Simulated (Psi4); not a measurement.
**RbI (SMILES [Rb][I]): BHLYP/def2-TZVPP (core potential)**

What is the vertical ionisation energy of RbI at BHLYP/def2-TZVPP (core potential)? 

The calculation is run with Psi4 1.11.

## (1) Starting point

The species is RbI (2 atoms), meant as a singlet with charge 0. As SMILES, `[Rb][I]`. Geometry: the measured bond length.

Bond lengths: Rb1–I2 3.177 Å.

## (2) The energy at BHLYP/def2-TZVPP (core potential)

File irb.xyz:

```xyz
2
IRb
Rb     0.000000     0.000000     0.000000
I      0.000000     0.000000     3.176879
```

File irb.py:

```python
import psi4

psi4.set_memory('1600 MB')
psi4.set_num_threads(1)
psi4.core.set_output_file('psi4.out', False)

with open('irb.xyz') as f:
    atoms = ''.join(f.readlines()[2:])
m = psi4.geometry('0 1\n' + atoms + 'symmetry c1')

options = {'basis': 'def2-TZVPP', 'reference': 'rks', 'puream': True, 'e_convergence': 1e-09, 'd_convergence': 1e-08, 'scf_type': 'pk', 'dft_radial_points': 99, 'dft_spherical_points': 590}
psi4.set_options(options)

energy_value, wavefunction = psi4.energy("BHHLYP", molecule=m, return_wfn=True)
psi4.oeprop(wavefunction, "LOWDIN_CHARGES", "DIPOLE", "MAYER_INDICES")
print(f'total energy {energy_value:.8f} hartree = {energy_value * 27.211386:.5f} eV')
```

Command:

```bash
$ python irb.py
```

psi4.out:

```text
[...]
    !!!  WARNING: ECP capability is in beta. Please check occupations closely.  !!!
[...]
  Running in c1 symmetry.
[...]
  Nuclear repulsion =   37.478566983744109
[...]
  Multiplicity = 1
[...]
  Nalpha       = 17
  Nbeta        = 17
[...]
    Number of basis functions: 90
[...]
   @RKS iter   1:  -321.50355237949026   -2.94644e+00   8.98575e-03 ADIIS/DIIS
[...]
   @RKS iter  11:  -321.79816000671354   -3.06954e-12   2.81641e-09 DIIS
[...]
    Orbital Energies [Eh]
    ---------------------
    Doubly Occupied:
       1A     -7.076817     2A     -5.030159     3A     -5.029546
       4A     -5.029546     5A     -1.945551     6A     -1.945170
       7A     -1.945170     8A     -1.944499     9A     -1.944497
      10A     -1.415913    11A     -0.734765    12A     -0.733267
      13A     -0.733267    14A     -0.656114    15A     -0.240090
      16A     -0.230266    17A     -0.230266
[...]
  @RKS Final Energy:  -321.79816000671354
   => Energetics <=
    Nuclear Repulsion Energy =             37.4785669837441091
    One-Electron Energy =                -635.2152392995808441
    Two-Electron Energy =                 289.5408370874617390
    DFT Exchange-Correlation Energy =     -13.6023247783385806
    Empirical Dispersion Energy =           0.0000000000000000
    VV10 Nonlocal Energy =                  0.0000000000000000
    Total Energy =                       -321.7981600067135446
[...]
 Multipole Moments:
 ------------------------------------------------------------------------------------
     Multipole            Electronic (a.u.)      Nuclear  (a.u.)        Total (a.u.)
 ------------------------------------------------------------------------------------
 L = 1.  Multiply by 2.5417464519 to convert [e a0] to [Debye]
 Dipole X            :          0.0000000            0.0000000            0.0000000
 Dipole Y            :         -0.0000000            0.0000000           -0.0000000
 Dipole Z            :        -32.4153741           27.7943336           -4.6210405
 Magnitude           :                                                    4.6210405
[...]
```

Standard output:

```text
total energy -321.79816001 hartree = -8756.57395 eV
```

It took 5.4 s on 1 thread of Intel Xeon 6975P-C (Granite Rapids), shared host; peak memory 0.55 GiB.

## (3) The doublet cation: energy and gradient at UBHLYP/def2-TZVPP (core potential)

File job.dat:

```
memory 1.6 GB

molecule {
  1 2
  Rb
  I 1 3.176879
  symmetry c1
}

set basis def2-TZVPP
set reference uks
set puream true
set e_convergence 1e-09
set d_convergence 1e-08
set scf_type pk
set dft_radial_points 99
set dft_spherical_points 590
set maxiter 100

e, wfn = gradient('bhhlyp', return_wfn=True)
oeprop(wfn, 'QUADRUPOLE', 'MULLIKEN_CHARGES', 'DIPOLE', title='BHHLYP')
print_variables()
```

Command:

```bash
$ psi4 -i job.dat -o job.out -n 1
```

job.out (excerpt; [...] marks lines left out):

```text
[...]
    !!!  WARNING: ECP capability is in beta. Please check occupations closely.  !!!
[...]
  Running in c1 symmetry.
[...]
  Nuclear repulsion =   37.478566983744109
[...]
  Multiplicity = 2
[...]
  Nalpha       = 17
  Nbeta        = 16
[...]
    Number of basis functions: 90
[...]
   @UKS iter   1:  -321.39261191290660   -2.83550e+00   6.83859e-03 DIIS/ADIIS
[...]
   @UKS iter  10:  -321.52313935591297   -5.22959e-12   4.01115e-09 DIIS
[...]
   @S^2 Observed:                7.536924595E-01
[...]
  @UKS Final Energy:  -321.52313935591297
   => Energetics <=
    Nuclear Repulsion Energy =             37.4785669837441091
    One-Electron Energy =                -626.4037598424771431
    Two-Electron Energy =                 280.8758773569205687
    DFT Exchange-Correlation Energy =     -13.4738238541005213
    Empirical Dispersion Energy =           0.0000000000000000
    VV10 Nonlocal Energy =                  0.0000000000000000
    Total Energy =                       -321.5231393559129742
[...]
  -Total Gradient:
     Atom            X                  Y                   Z
    ------   -----------------  -----------------  -----------------
       1        0.000000000139     0.000000004478     0.024487680394
       2       -0.000000000139    -0.000000004478    -0.024502396076
[...]
 Multipole Moments:
 ------------------------------------------------------------------------------------
     Multipole            Electronic (a.u.)      Nuclear  (a.u.)        Total (a.u.)
 ------------------------------------------------------------------------------------
 L = 1.  Multiply by 2.5417464519 to convert [e a0] to [Debye]
 Dipole X            :          0.0000000            0.0000000            0.0000000
 Dipole Y            :          0.0000001            0.0000000            0.0000001
 Dipole Z            :        -30.6683021           27.7943336           -2.8739684
 Magnitude           :                                                    2.8739684
 L = 2.  Multiply by 1.3450342976 to convert [e a0^2] to [Debye ang]
 Quadrupole XX       :        -28.9584098            0.0000000          -28.9584098
 Quadrupole XY       :          0.0846579            0.0000000            0.0846579
[...]
  Mulliken Charges: (a.u.)
   Center  Symbol    Alpha    Beta     Spin     Total
[...]
```

Wall time 11 s (1 thread of Intel Xeon 6975P-C (Granite Rapids), shared host); peak memory 0.55 GiB.

## (4) Results

At BHLYP/def2-TZVPP (core potential):

| quantity | value |
| --- | --- |
| singlet RbI: total energy | -321.79816 Eh |
| singlet RbI: dipole moment | 11.75 D |
| singlet RbI: HOMO energy | -6.27 eV |
| singlet RbI: LUMO energy | -1.23 eV |
| singlet RbI: HOMO–LUMO gap | 5.03 eV |
| doublet cation: total energy | -321.52314 Eh |
| doublet cation: HOMO energy (highest over α and β) | -13.21 eV |
| doublet cation: LUMO energy (lowest over α and β) | -8.82 eV |
| doublet cation: ⟨S²⟩ | 0.754 |
| doublet cation: largest force on an atom | 1.260 eV/Å |
| vertical ionisation energy (to the doublet cation) | 7.484 eV |

In words: Removing an electron at fixed nuclei costs 7.48 eV (173 kcal/mol). −ε(HOMO) before ionisation, 6.27 eV, is 1.22 eV below this ionisation energy.
